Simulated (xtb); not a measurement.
**C4H7B (SMILES C#CCBC) at GFN2-xTB**

We compute a structure relaxation of C4H7B. 

The calculation is run with xtb 6.7.1 later snapshot.

1 further run of the same task is left out (set aside as unsound or not needed).

**1. The system as given**

C4H7B has 12 atoms, charge 0, and is taken as a singlet. As SMILES, `C#CCBC`. All atoms were displaced at random from a relaxed shape. The run starts from this shape.

Bond lengths: C1–C2 1.238 Å, C2–C3 1.501 Å, C3–B4 1.484 Å, B4–C5 1.613 Å, C1–H6 0.966 Å, C3–H7 1.072 Å, C3–H8 1.048 Å, B4–H9 1.095 Å, C5–H10 1.143 Å, C5–H11 1.068 Å, C5–H12 1.156 Å. Some angles: C1–C2–C3 169.7°, C2–C3–B4 115.1°, C3–B4–C5 119.6°, C2–C1–H6 169.6°, C2–C3–H7 111.5°, C2–C3–H8 105.3°, B4–C3–H7 105.6°, B4–C3–H8 112.3°, C3–B4–H9 124.1°, C5–B4–H9 116.1°.

**2. A structure relaxation at GFN2-xTB**

File detailed.inp:

```
$opt
   hessian=old
$end
```

File coord:

```
$coord
     -0.092143045837      3.835955060378      2.751403442933  c
     -0.002248774088      1.569077395799      2.176378680470  c
     -0.023961727260     -1.258727674352      1.964672662728  c
     -0.102857792963     -2.255822766750     -0.655999526903  b
      0.091708408828     -0.326412393507     -3.006554264280  c
     -0.080029901378      5.657254202031      2.885158258034  h
     -1.630795851030     -2.059253455266      2.901617772579  h
      1.579905526493     -1.868712370120      2.952867145079  h
     -0.125496711936     -4.269533822412     -1.129621585518  h
      1.106623618581     -1.026366950068     -4.780421280205  h
     -1.739247233322      0.067425428127     -3.759610124943  h
      0.958620268500      1.650864742473     -2.674189233480  h
$end
```

The run is started by

```console
xtb -I detailed.inp --gfn 2 -o normal --parallel 1 -- coord > xtb.out 2> xtb.err
```

The log of the run:

```text
* xtb version 6.7.1
   ID    Z sym.   atoms
    1    6 c      1-3, 5
    2    5 b      4
    3    1 h      6-12

           -------------------------------------------------
          |                Calculation Setup                |
           -------------------------------------------------

          program call               : xtb -I detailed.inp --gfn 2 -o normal --parallel 1 -- coord
          coordinate file            : coord
          omp threads                :                     1

           -------------------------------------------------
          |                 G F N 2 - x T B                 |
           -------------------------------------------------

      * Hamiltonian:
        H0-scaling (s, p, d)           1.850000    2.230000    2.230000
        zeta-weighting                 0.500000
      * Dispersion:
        s8                             2.700000
        a1                             0.520000
        a2                             5.000000
        s9                             5.000000
      * Repulsion:
        kExp                           1.500000    1.000000
        rExp                           1.000000
      * Coulomb:
        alpha                          2.000000
        third order                    shell-resolved
        anisotropic                    true
        a3                             3.000000
        a5                             4.000000
        cn-shift                       1.200000
        cn-exp                         4.000000
        max-rad                        5.000000

          ...................................................
          :                      SETUP                      :
          :.................................................:
          :  # basis functions                  27          :
          :  # atomic orbitals                  27          :
          :  # shells                           17          :
          :  # electrons                        26          :
          :  max. iterations                   250          :
          :  Hamiltonian                  GFN2-xTB          :
          :  restarted?                      false          :
          :  GBSA solvation                  false          :
          :  PC potential                    false          :
          :  electronic temp.          300.0000000     K    :
          :  accuracy                    1.0000000          :
          :  -> integral cutoff          0.2500000E+02      :
          :  -> integral neglect         0.1000000E-07      :
          :  -> SCF convergence          0.1000000E-05 Eh   :
          :  -> wf. convergence          0.1000000E-03 e    :
          :  Broyden damping             0.4000000          :
          :  net charge                          0          :
          :  unpaired electrons                  0          :
          ...................................................

 iter      E             dE          RMSdq      gap      omega  full diag
   1    -13.3540983 -0.133541E+02  0.869E+00    5.90       0.0  T
   2    -13.4940301 -0.139932E+00  0.595E+00    2.55       1.0  T
   3    -13.4559648  0.380652E-01  0.323E+00    5.05       1.0  T
[... 8 lines of this table left out ...]
  12    -13.5295831 -0.233955E-09  0.159E-04    4.09     181.6  T

   *** convergence criteria satisfied after 12 iterations ***

         #    Occupation            Energy/Eh            Energy/eV
      -------------------------------------------------------------
         1        2.0000           -0.5998928             -16.3239
       ...           ...                  ...                  ...
         7        2.0000           -0.4766552             -12.9704
         8        2.0000           -0.4542523             -12.3608
         9        2.0000           -0.4492926             -12.2259
[... 8 lines of this table left out ...]
        18                          0.1097993               2.9878
       ...                                ...                  ...
        27                          1.2656905              34.4412
      -------------------------------------------------------------
                  HL-Gap            0.1504843 Eh            4.0949 eV
             Fermi-level           -0.3085744 Eh           -8.3967 eV

 SCC (total)                   0 d,  0 h,  0 min,  0.004 sec
 SCC setup                      ...        0 min,  0.000 sec (  1.565%)
 Dispersion                     ...        0 min,  0.000 sec (  1.328%)
 classical contributions        ...        0 min,  0.000 sec (  0.190%)
 integral evaluation            ...        0 min,  0.000 sec ( 11.821%)
 iterations                     ...        0 min,  0.002 sec ( 57.719%)
 molecular gradient             ...        0 min,  0.001 sec ( 25.948%)
 printout                       ...        0 min,  0.000 sec (  1.174%)

[... 3 lines left out ...]
         :: total energy             -13.244949656076 Eh    ::
[... 32 lines left out ...]
          :   energy convergence         0.5000000E-05 Eh   :
          :   grad. convergence          0.1000000E-02 Eh/α :
[... 26 lines left out ...]
 * total energy  :   -13.2449497 Eh     change       -0.2657963E-10 Eh
[... 16 lines left out ...]
 * total energy  :   -13.2714754 Eh     change       -0.2652578E-01 Eh
[... 16 lines left out ...]
 * total energy  :   -13.2741706 Eh     change       -0.2695190E-02 Eh
[... 18 lines left out ...]
 * total energy  :   -13.2744152 Eh     change       -0.2445248E-03 Eh
[... 18 lines left out ...]
 * total energy  :   -13.2744910 Eh     change       -0.7582835E-04 Eh
[... 18 lines left out ...]
 * total energy  :   -13.2746254 Eh     change       -0.1344522E-03 Eh
[... 17 lines left out ...]
 * total energy  :   -13.2747246 Eh     change       -0.9918912E-04 Eh
[... 18 lines left out ...]
 * total energy  :   -13.2748332 Eh     change       -0.1085743E-03 Eh
[... 17 lines left out ...]
 * total energy  :   -13.2749104 Eh     change       -0.7723724E-04 Eh
[... 17 lines left out ...]
 * total energy  :   -13.2749490 Eh     change       -0.3851956E-04 Eh
[... 17 lines left out ...]
 * total energy  :   -13.2749603 Eh     change       -0.1134774E-04 Eh
[... 16 lines left out ...]
 * total energy  :   -13.2749619 Eh     change       -0.1583497E-05 Eh
[... 4 lines left out ...]
   *** GEOMETRY OPTIMIZATION CONVERGED AFTER 12 ITERATIONS ***
[... 2 lines left out ...]
 total energy gain   :        -0.0300122 Eh      -18.8330 kcal/mol
[... 15 lines left out ...]
 final structure:
[... 35 lines left out ...]
          |                Final Singlepoint                |
[... 18 lines left out ...]
          :  -> SCF convergence          0.1000000E-05 Eh   :
          :  -> wf. convergence          0.1000000E-03 e    :
[... 10 lines left out ...]
   *** convergence criteria satisfied after 3 iterations ***
[... 16 lines left out ...]
 SCC (total)                   0 d,  0 h,  0 min,  0.002 sec
 SCC setup                      ...        0 min,  0.000 sec (  1.794%)
 Dispersion                     ...        0 min,  0.000 sec (  1.080%)
 classical contributions        ...        0 min,  0.000 sec (  0.343%)
 integral evaluation            ...        0 min,  0.000 sec ( 21.694%)
 iterations                     ...        0 min,  0.000 sec ( 21.238%)
 molecular gradient             ...        0 min,  0.001 sec ( 50.480%)
 printout                       ...        0 min,  0.000 sec (  2.794%)

         :::::::::::::::::::::::::::::::::::::::::::::::::::::
         ::                     SUMMARY                     ::
         :::::::::::::::::::::::::::::::::::::::::::::::::::::
         :: total energy             -13.274961884846 Eh    ::
         :: gradient norm              0.000606517638 Eh/a0 ::
         :: HOMO-LUMO gap              3.948292316160 eV    ::
         ::.................................................::
         :: SCC energy               -13.553644050049 Eh    ::
         :: -> isotropic ES            0.023520474902 Eh    ::
         :: -> anisotropic ES          0.003681149693 Eh    ::
         :: -> anisotropic XC          0.011735047820 Eh    ::
         :: -> dispersion             -0.005777796459 Eh    ::
         :: repulsion energy           0.278682165203 Eh    ::
         :: add. restraining           0.000000000000 Eh    ::
         :: total charge              -0.000000000000 e     ::
         :::::::::::::::::::::::::::::::::::::::::::::::::::::

           -------------------------------------------------
          |                Property Printout                |
           -------------------------------------------------

    * Orbital Energies and Occupations

         #    Occupation            Energy/Eh            Energy/eV
      -------------------------------------------------------------
         1        2.0000           -0.6002579             -16.3338
         2        2.0000           -0.5786091             -15.7448
         3        2.0000           -0.5718330             -15.5604
[... 20 lines of this table left out ...]
        24                          0.2946492               8.0178
       ...                                ...                  ...
        27                          1.4536487              39.5558
      -------------------------------------------------------------
                  HL-Gap            0.1450971 Eh            3.9483 eV
             Fermi-level           -0.3103191 Eh           -8.4442 eV

     #   Z          covCN         q      C6AA      α(0)
     1   6          1.909    -0.128    34.684     9.511
     2   6          1.962    -0.028    31.825     9.110
     3   6          3.726    -0.121    22.936     6.838
[... 8 lines of this table left out ...]
    12   1          0.925     0.042     2.419     2.432

 Mol. C6AA /au·bohr⁶  :       1358.037086
 Mol. C8AA /au·bohr⁸  :      32527.248902
 Mol. α(0) /au        :         57.470570

Wiberg/Mayer (AO) data.
largest (>0.10) Wiberg bond orders for each atom

 ---------------------------------------------------------------------------
     #   Z sym  total        # sym  WBO       # sym  WBO       # sym  WBO
 ---------------------------------------------------------------------------
     1   6      3.975 --     2      2.883     6      0.973
     2   6      3.978 --     1      2.883     3      1.064
     3   6      3.976 --     2      1.064     4      1.008     7      0.927
                             8      0.921
     4   5      3.231 --     5      1.068     3      1.008     9      0.970
     5   6      3.976 --     4      1.068    12      0.978    10      0.975
                            11      0.939
     6   1      0.996 --     1      0.973
     7   1      0.997 --     3      0.927
     8   1      0.996 --     3      0.921
     9   1      0.990 --     4      0.970
    10   1      0.999 --     5      0.975
    11   1      0.997 --     5      0.939
    12   1      0.998 --     5      0.978
 ---------------------------------------------------------------------------

Topologies differ in total number of bonds
Writing topology from bond orders to xtbtopo.mol

molecular dipole:
                 x           y           z       tot (Debye)
 q only:       -0.021      -0.297      -0.105
   full:       -0.044      -0.184      -0.054       0.501
molecular quadrupole (traceless):
                xx          xy          yy          xz          yz          zz
 q only:        0.615      -0.041      -0.525       0.257      -1.525      -0.091
  q+dip:       -1.864      -0.002       2.876       0.349      -1.275      -1.012
   full:        0.677      -0.117      -0.128       0.408      -1.702      -0.548

           -------------------------------------------------
          |                Geometry Summary                 |
           -------------------------------------------------

      molecular mass/u    :       65.9095569
   center of mass at/Å    :       -0.0043721       0.1669662       0.2755206
  moments of inertia/u·Å² :        0.5471629E+02   0.1476829E+03   0.1962953E+03
rotational constants/cm⁻¹ :        0.3080916E+00   0.1141475E+00   0.8587896E-01

 * 10 selected distances

     #   Z          #   Z                                           value/Å
     1   6          2   6                                         1.1969070
     3   6          4   5                                         1.5821286 (max)
     4   5          5   6                                         1.5667204
     1   6          6   1                                         1.0486911 (min)
     3   6          7   1                                         1.0961540
     3   6          8   1                                         1.0973669
     4   5          9   1                                         1.1744920
     5   6         10   1                                         1.0880086
     5   6         11   1                                         1.0920191
     5   6         12   1                                         1.0876851

 * 4 distinct bonds (by element types)

   Z      Z             #   av. dist./Å        max./Å        min./Å
   1 H    5 B           1     1.1744920     1.1744920     1.1744920
   1 H    6 C           6     1.0849875     1.0973669     1.0486911
   5 B    6 C           2     1.5744245     1.5821286     1.5667204
   6 C    6 C           1     1.1969070     1.1969070     1.1969070

optimized geometry written to: xtbopt.coord

           -------------------------------------------------
          | TOTAL ENERGY              -13.274961884846 Eh   |
          | GRADIENT NORM               0.000606517638 Eh/α |
          | HOMO-LUMO GAP               3.948292316160 eV   |
           -------------------------------------------------

------------------------------------------------------------------------
------------------------------------------------------------------------
 total:
 * wall-time:     0 d,  0 h,  0 min,  0.039 sec
 *  cpu-time:     0 d,  0 h,  0 min,  0.039 sec
 * ratio c/w:     1.000 speedup
 SCF:
 * wall-time:     0 d,  0 h,  0 min,  0.004 sec
 *  cpu-time:     0 d,  0 h,  0 min,  0.004 sec
 * ratio c/w:     1.000 speedup
 ANC optimizer:
 * wall-time:     0 d,  0 h,  0 min,  0.029 sec
 *  cpu-time:     0 d,  0 h,  0 min,  0.029 sec
 * ratio c/w:     1.000 speedup
```

Standard error:

```text
normal termination of xtb
```

It took 0.05 s on 1 thread of Arm Neoverse V2, shared host.

The path in brief:

```csv
step,energy from the first frame kept (eV)
0,0.0000
1,-0.7218
2,-0.7951
3,-0.8018
4,-0.8039
5,-0.8075
6,-0.8102
7,-0.8132
8,-0.8153
9,-0.8163
10,-0.8166
11,-0.8167
```

After the run. Bond lengths: C1–C2 1.197 Å, C2–C3 1.447 Å, C3–B4 1.582 Å, B4–C5 1.567 Å, C1–H6 1.049 Å, C3–H7 1.096 Å, C3–H8 1.097 Å, B4–H9 1.175 Å, C5–H10 1.088 Å, C5–H11 1.092 Å, C5–H12 1.088 Å. Some angles: C1–C2–C3 179.3°, C2–C3–B4 116.4°, C3–B4–C5 122.0°, C2–C1–H6 179.3°, C2–C3–H7 108.3°, C2–C3–H8 108.3°, B4–C3–H7 109.6°, B4–C3–H8 108.4°, C3–B4–H9 117.5°, C5–B4–H9 120.5°.

**3. Summary of results**

Level: GFN2-xTB.

| quantity | value |
| --- | --- |
| total energy at the end | -13.27496 Eh |
| dipole moment | 0.50 D |
| HOMO energy | -10.42 eV |
| LUMO energy | -6.47 eV |
| HOMO–LUMO gap | 3.95 eV |
| dispersion energy | -15.17 kJ/mol |
| mean polarisability (D4 model) | 57.5 bohr³ |

In words: At the final geometry: Bond lengths: C1–C2 1.197 Å, C2–C3 1.447 Å, C3–B4 1.582 Å, B4–C5 1.567 Å, C1–H6 1.049 Å, C3–H7 1.096 Å, C3–H8 1.097 Å, B4–H9 1.175 Å, C5–H10 1.088 Å, C5–H11 1.092 Å, C5–H12 1.088 Å. Some angles: C1–C2–C3 179.3°, C2–C3–B4 116.4°, C3–B4–C5 122.0°, C2–C1–H6 179.3°, C2–C3–H7 108.3°, C2–C3–H8 108.3°, B4–C3–H7 109.6°, B4–C3–H8 108.4°, C3–B4–H9 117.5°, C5–B4–H9 120.5°. The optimisation took 12 steps and changed the energy by -0.817 eV.
